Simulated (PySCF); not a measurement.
**C7H11F: a tour of settings**

Aim: see how C7H11F (`C[C@@H]1C=C(F)CCC1`) answers to the choice of functional, basis, grid and SCF options.

Computed with PySCF 2.14.0, with density-fitted response routines of our own, on a single molecule in the gas phase. Atoms are numbered from 0 throughout.

## Step 1: Starting geometry

19 atoms, charge 0, multiplicity 1; geometry from: GFN2-xTB.

Bonds of the start (Å): C0–C1 1.53, C1–C2 1.50, C2–C3 1.32, C3–F4 1.36, C3–C5 1.49, C5–C6 1.53, C6–C7 1.53, C7–C1 1.53, C0–H8 1.09, C0–H9 1.09, C0–H10 1.09, C1–H11 1.10, C2–H12 1.08, C5–H13 1.09, C5–H14 1.10, C6–H15 1.09, C6–H16 1.09, C7–H17 1.09, C7–H18 1.09.

## Step 2: Ultraviolet spectrum: PBE0/def2-SVPD

Job settings and geometry (Å):

```
{"job": {"kind": "uv", "xc": "PBE0", "basis": "def2-SVPD", "nstates": 6, "ntriplets": 2, "tda": false, "scf": {"level_shift": 0.9, "diis": false, "max_cycle": 62}}, "charge": 0, "multiplicity": 1}
C      2.346850     0.020132    -0.053671
C      0.896920     0.010225    -0.538769
C      0.230985     1.314852    -0.211828
C     -1.002922     1.383076     0.252617
F     -1.549180     2.592941     0.549637
C     -1.916685     0.229417     0.500893
C     -1.375169    -1.013984    -0.200044
C      0.118698    -1.156263     0.075415
H      2.383214     0.170511     1.023192
H      2.831169    -0.925262    -0.287708
H      2.905705     0.821051    -0.531717
H      0.903370    -0.104558    -1.631254
H      0.802086     2.217392    -0.368798
H     -2.917621     0.480262     0.140907
H     -1.992772     0.057827     1.579737
H     -1.911438    -1.898161     0.147833
H     -1.536033    -0.924070    -1.276296
H      0.285310    -1.166968     1.154700
H      0.487709    -2.099167    -0.332308
```

Level: TDDFT PBE0/def2-SVPD, vertical, gas phase, core orbitals frozen in the response.

On the command line:

```bash
> OMP_NUM_THREADS=1 python probes_run.py task.json out
```

One launch serves the whole session: the jobs run in the order shown.

Standard output (excerpt; [...] marks lines left out):

```text
final grid: 149152 points
cycle   1  E = -372.3698048523  dE =  1.049e+00  |g| = 7.638e-01  |ddm| = 6.125e+00
cycle   2  E = -372.5033318592  dE = -1.335e-01  |g| = 2.968e-01  |ddm| = 1.748e+00
cycle   3  E = -372.5218634658  dE = -1.853e-02  |g| = 1.219e-01  |ddm| = 7.705e-01
cycle   4  E = -372.5262094879  dE = -4.346e-03  |g| = 6.177e-02  |ddm| = 2.819e-01
cycle   5  E = -372.5274521412  dE = -1.243e-03  |g| = 3.108e-02  |ddm| = 1.689e-01
cycle   6  E = -372.5278663760  dE = -4.142e-04  |g| = 1.816e-02  |ddm| = 1.127e-01
cycle   7  E = -372.5280218164  dE = -1.554e-04  |g| = 1.089e-02  |ddm| = 7.499e-02
cycle   8  E = -372.5280853400  dE = -6.352e-05  |g| = 7.024e-03  |ddm| = 5.260e-02
cycle   9  E = -372.5281129216  dE = -2.758e-05  |g| = 4.621e-03  |ddm| = 3.598e-02
cycle  10  E = -372.5281254352  dE = -1.251e-05  |g| = 3.130e-03  |ddm| = 2.521e-02
[... 5 cycles left out ...]
cycle  16  E = -372.5281367553  dE = -1.829e-07  |g| = 3.835e-04  |ddm| = 3.330e-03
cycle  17  E = -372.5281368508  dE = -9.551e-08  |g| = 2.775e-04  |ddm| = 2.425e-03
cycle  18  E = -372.5281369012  dE = -5.041e-08  |g| = 2.019e-04  |ddm| = 1.773e-03
cycle  19  E = -372.5281369281  dE = -2.687e-08  |g| = 1.475e-04  |ddm| = 1.301e-03
cycle  20  E = -372.5281369425  dE = -1.444e-08  |g| = 1.083e-04  |ddm| = 9.576e-04
cycle  21  E = -372.5281369503  dE = -7.824e-09  |g| = 7.977e-05  |ddm| = 7.070e-04
cycle  22  E = -372.5281369546  dE = -4.271e-09  |g| = 5.898e-05  |ddm| = 5.236e-04
cycle  23  E = -372.5281369569  dE = -2.346e-09  |g| = 4.375e-05  |ddm| = 3.888e-04
cycle  24  E = -372.5281369582  dE = -1.295e-09  |g| = 3.255e-05  |ddm| = 2.895e-04
cycle  25  E = -372.5281369590  dE = -7.213e-10  |g| = 2.428e-05  |ddm| = 2.161e-04
level shift removed, Fock matrix diagonalised once more
converged SCF energy = -372.5281369590

Static polarisability (au): isotropic 80.910, principal 65.836 79.768 97.128

Singlet excitations
state   eV       nm        f      main configurations
  1   6.4733    191.5   0.07699   H->L 0.79, H->L+1 0.18
  2   7.0414    176.1   0.14198   H->L+1 0.62, H->L 0.15, H->L+4 0.10
  3   7.1330    173.8   0.02379   H->L+2 0.74, H->L+3 0.13
  4   7.2574    170.8   0.01581   H->L+3 0.69, H->L+2 0.18, H->L+4 0.10
  5   7.4658    166.1   0.04485   H->L+4 0.60, H->L+5 0.15, H->L+3 0.11
  6   7.8278    158.4   0.02419   H->L+5 0.64, H->L+4 0.14, H->L+6 0.11

Triplet excitations (Tamm-Dancoff, eV): 4.3781 6.5346
```

Run time: 2.8 min. Hardware: 1 thread of Arm Neoverse N1, shared host; peak memory 0.95 GiB.

Despite no DIIS and a large level shift, the SCF converged in 25 cycles.

Frontier orbitals and where they lie:

```csv
orbital,eV,atoms
HOMO−3,-9.51,"C7 22 %, C6 20 %, H17 12 %"
HOMO−2,-9.38,"C7 19 %, C1 12 %, H18 12 %"
HOMO−1,-8.92,"C7 17 %, C1 16 %, C6 14 %"
HOMO,-6.92,"C2 33 %, C3 29 %, F4 12 %"
LUMO,0.40,"C3 20 %, C2 16 %, C5 7 %"
LUMO+1,0.96,"C2 14 %, C3 14 %, H13 11 %"
LUMO+2,1.21,"C0 18 %, H10 12 %, H9 8 %"
```

With each of the 6 states as a Gaussian band of 0.4 eV half-width at 1/e, the curve within the window shown has maxima at 175 nm (ε 8,200) L/(mol cm). Beyond the last state computed it falls off for lack of states. The curve at chosen wavelengths:

```json
{"nm": "153", "ε (L/mol/cm)": "687"}
{"nm": "155", "ε (L/mol/cm)": "1071"}
{"nm": "158", "ε (L/mol/cm)": "1796"}
{"nm": "160", "ε (L/mol/cm)": "2378"}
{"nm": "162", "ε (L/mol/cm)": "3065"}
{"nm": "165", "ε (L/mol/cm)": "4338"}
{"nm": "167", "ε (L/mol/cm)": "5332"}
{"nm": "169", "ε (L/mol/cm)": "6354"}
{"nm": "172", "ε (L/mol/cm)": "7642"}
{"nm": "174", "ε (L/mol/cm)": "8126"}
{"nm": "176", "ε (L/mol/cm)": "8210"}
{"nm": "179", "ε (L/mol/cm)": "7655"}
{"nm": "181", "ε (L/mol/cm)": "7001"}
{"nm": "183", "ε (L/mol/cm)": "6288"}
{"nm": "185", "ε (L/mol/cm)": "5626"}
{"nm": "188", "ε (L/mol/cm)": "4816"}
{"nm": "190", "ε (L/mol/cm)": "4375"}
{"nm": "192", "ε (L/mol/cm)": "3961"}
{"nm": "195", "ε (L/mol/cm)": "3312"}
{"nm": "197", "ε (L/mol/cm)": "2845"}
{"nm": "199", "ε (L/mol/cm)": "2366"}
{"nm": "202", "ε (L/mol/cm)": "1677"}
{"nm": "204", "ε (L/mol/cm)": "1274"}
{"nm": "206", "ε (L/mol/cm)": "933"}
{"nm": "209", "ε (L/mol/cm)": "549"}
{"nm": "211", "ε (L/mol/cm)": "370"}
```

Further results of this job:

| property | computed |
| --- | --- |
| dipole moment (D) | 2.05 |
| polarisability (Å³) | 11.99 |
| HOMO–LUMO gap (eV) | 7.32 |
| −ε(HOMO) (eV) | 6.92 |

## Step 3: Ultraviolet spectrum: B97-2/def2-SVPD

Settings changed since step 2:

```diff
@@ -1,2 +1,2 @@
-{"job": {"kind": "uv", "xc": "PBE0", "basis": "def2-SVPD", "nstates": 6, "ntriplets": 2, "tda": false, "scf": {"level_shift": 0.9, "diis": false, "max_cycle": 62}}, "charge": 0, "multiplicity": 1}
+{"job": {"kind": "uv", "xc": "B97-2", "basis": "def2-SVPD", "nstates": 6, "ntriplets": 0, "tda": false}, "charge": 0, "multiplicity": 1}
 C      2.346850     0.020132    -0.053671
```

Method: TDDFT B97-2/def2-SVPD, vertical, gas phase, core orbitals frozen in the response.

Standard output:

```text
coarse grid: 15512 points
cycle   1  E = -372.7192585435  dE =  8.870e-01  |g| = 5.460e-01  |ddm| = 7.330e+00
cycle   2  E = -372.6784877263  dE =  4.077e-02  |g| = 7.192e-01  |ddm| = 1.986e+00
cycle   3  E = -372.7849268336  dE = -1.064e-01  |g| = 9.174e-02  |ddm| = 1.066e+00
cycle   4  E = -372.7866937387  dE = -1.767e-03  |g| = 4.076e-02  |ddm| = 2.539e-01
cycle   5  E = -372.7870898573  dE = -3.961e-04  |g| = 1.023e-02  |ddm| = 9.347e-02
cycle   6  E = -372.7871086145  dE = -1.876e-05  |g| = 4.268e-03  |ddm| = 2.116e-02
cycle   7  E = -372.7871124860  dE = -3.871e-06  |g| = 7.052e-04  |ddm| = 9.595e-03
final grid: 149152 points
cycle   8  E = -372.8294498057  dE = -6.009e-05  |g| = 5.808e-03  |ddm| = 2.704e-01
cycle   9  E = -372.8294432559  dE =  6.550e-06  |g| = 8.623e-03  |ddm| = 2.064e-02
cycle  10  E = -372.8294554373  dE = -1.218e-05  |g| = 6.319e-04  |ddm| = 8.787e-03
cycle  11  E = -372.8294555191  dE = -8.174e-08  |g| = 2.694e-04  |ddm| = 1.835e-03
cycle  12  E = -372.8294555354  dE = -1.633e-08  |g| = 1.034e-04  |ddm| = 7.561e-04
cycle  13  E = -372.8294555382  dE = -2.746e-09  |g| = 1.216e-05  |ddm| = 2.246e-04
cycle  14  E = -372.8294555382  dE = -3.320e-11  |g| = 3.660e-06  |ddm| = 4.669e-05
converged SCF energy = -372.8294555382

Static polarisability (au): isotropic 80.741, principal 65.633 79.608 96.983

Singlet excitations
state   eV       nm        f      main configurations
  1   6.4393    192.5   0.07337   H->L 0.73, H->L+1 0.25
  2   7.0102    176.9   0.14380   H->L+1 0.57, H->L 0.19, H->L+4 0.11
  3   7.0853    175.0   0.01681   H->L+2 0.82, H->L+3 0.11
  4   7.2077    172.0   0.01817   H->L+3 0.70, H->L+2 0.14, H->L+4 0.13
  5   7.4209    167.1   0.04919   H->L+4 0.61, H->L+5 0.14, H->L+3 0.10
  6   7.7785    159.4   0.02308   H->L+5 0.70, H->L+4 0.11, H->L+6 0.09
```

Wall time 90 s (1 thread of Arm Neoverse N1, shared host); peak memory 1.1 GiB.

Key values: HOMO -6.67 eV, LUMO 0.39 eV; lowest singlet 6.44 eV.

## Step 4: NMR shieldings: BP86/6-31G*

Settings changed since step 3:

```diff
@@ -1,2 +1,2 @@
-{"job": {"kind": "uv", "xc": "B97-2", "basis": "def2-SVPD", "nstates": 6, "ntriplets": 0, "tda": false}, "charge": 0, "multiplicity": 1}
+{"job": {"kind": "nmr", "xc": "BP86", "basis": "6-31G*", "pop": false}, "charge": 0, "multiplicity": 1}
 C      2.346850     0.020132    -0.053671
```

Level: GIAO BP86/6-31G* NMR shielding, non-relativistic, gas phase.

Standard output:

```text
coarse grid: 15512 points
cycle   1  E = -373.1140594530  dE =  7.748e-01  |g| = 7.424e-01  |ddm| = 3.959e+00
cycle   2  E = -372.9311264511  dE =  1.829e-01  |g| = 1.149e+00  |ddm| = 1.933e+00
cycle   3  E = -373.2339620803  dE = -3.028e-01  |g| = 2.247e-01  |ddm| = 1.276e+00
cycle   4  E = -373.2470592514  dE = -1.310e-02  |g| = 6.604e-02  |ddm| = 3.070e-01
cycle   5  E = -373.2480622238  dE = -1.003e-03  |g| = 2.064e-02  |ddm| = 8.098e-02
cycle   6  E = -373.2481474928  dE = -8.527e-05  |g| = 7.211e-03  |ddm| = 2.564e-02
cycle   7  E = -373.2481577879  dE = -1.030e-05  |g| = 2.087e-03  |ddm| = 8.580e-03
cycle   8  E = -373.2481586521  dE = -8.643e-07  |g| = 4.192e-04  |ddm| = 2.511e-03
final grid: 149152 points
cycle   9  E = -373.1750160156  dE = -5.740e-05  |g| = 8.953e-03  |ddm| = 3.862e-02
cycle  10  E = -373.1749838466  dE =  3.217e-05  |g| = 1.457e-02  |ddm| = 2.334e-02
cycle  11  E = -373.1750351894  dE = -5.134e-05  |g| = 2.491e-03  |ddm| = 1.558e-02
cycle  12  E = -373.1750363753  dE = -1.186e-06  |g| = 6.052e-04  |ddm| = 3.040e-03
cycle  13  E = -373.1750364516  dE = -7.629e-08  |g| = 2.508e-04  |ddm| = 7.973e-04
cycle  14  E = -373.1750364952  dE = -4.361e-08  |g| = 3.577e-05  |ddm| = 2.636e-04
cycle  15  E = -373.1750364955  dE = -2.551e-10  |g| = 1.194e-05  |ddm| = 4.576e-05
converged SCF energy = -373.1750364955

GIAO shielding tensors (ppm)
atom      isotropic    diamagn.    paramagn.     s11        s22        s33       span
  0 C      168.345     248.362     -80.017    153.816    160.732    190.485     36.669
  1 C      158.571     242.806     -84.235    151.636    160.490    163.588     11.952
  2 C       90.040     256.840    -166.800     17.403    100.875    151.842    134.439
  3 C       39.229     247.659    -208.429    -36.088     74.252     79.524    115.613
  4 F      267.093     468.943    -201.850    175.346    282.584    343.349    168.004
  5 C      163.020     250.285     -87.264    156.148    162.620    170.292     14.144
  6 C      165.967     246.011     -80.043    161.044    164.241    172.617     11.573
  7 C      158.335     246.991     -88.656    148.568    158.514    167.922     19.354
  8 H       31.521      30.729       0.792     28.354     30.008     36.202      7.848
  9 H       31.206      30.057       1.149     27.030     29.490     37.100     10.070
 10 H       31.209      29.915       1.294     27.179     28.978     37.470     10.291
 11 H       29.587      30.763      -1.176     26.078     28.308     34.376      8.298
 12 H       27.386      30.699      -3.313     24.959     27.502     29.696      4.737
 13 H       30.220      28.903       1.317     26.057     28.943     35.660      9.603
 14 H       29.939      30.284      -0.345     26.754     28.043     35.020      8.266
 15 H       30.438      29.794       0.644     25.609     29.088     36.618     11.009
 16 H       30.480      31.085      -0.605     26.654     29.083     35.703      9.049
 17 H       31.070      32.624      -1.554     27.117     31.095     34.997      7.880
 18 H       30.502      31.146      -0.644     26.049     30.099     35.358      9.310
```

Wall time 46 s (1 thread of Arm Neoverse N1, shared host); peak memory 0.82 GiB.

The references, computed at this level on geometries of the same kind, shield at (ppm): ¹H TMS 32.35, ¹³C TMS 192.2, ¹⁹F CFCl3 159.4. Their shielding less the atom's gives the shift. The references are single molecules in the gas phase, so shifts against H2O, NH3, PH3, H3PO4 or CFCl3 are not on the usual liquid scales and can be off by tens of ppm. Atoms listed in one row are averaged.

```
      atoms                       environment  σ (ppm)  δ (ppm)
         C3   fully substituted alkene carbon     39.2    153.0
         C2                         alkene CH     90.0    102.1
         C7                 sp3 CH2 in a ring    158.3     33.9
         C1                    allylic sp3 CH    158.6     33.6
         C5                   allylic sp3 CH2    163.0     29.2
         C6                 sp3 CH2 in a ring    166.0     26.2
         C0                     methyl carbon    168.3     23.8
        H12          hydrogen on an alkene CH    27.39     4.96
        H11     hydrogen on an allylic sp3 CH    29.59     2.76
        H14    hydrogen on an allylic sp3 CH2    29.94     2.41
        H13    hydrogen on an allylic sp3 CH2    30.22     2.13
        H15  hydrogen on an sp3 CH2 in a ring    30.44     1.91
        H16  hydrogen on an sp3 CH2 in a ring    30.48     1.87
        H18  hydrogen on an sp3 CH2 in a ring    30.50     1.84
        H17  hydrogen on an sp3 CH2 in a ring    31.07     1.28
H8, H9, H10       hydrogen on a methyl carbon    31.31     1.03
         F4                  vinylic fluorine    267.1   -107.7
```

Ring of atoms C1, C2, C3, C5, C6, C7: NICS(0) -2.0, NICS(1) -1.9, NICS(1)zz 2.5 ppm (means of both faces).

(Continued in part 2 of 2.)
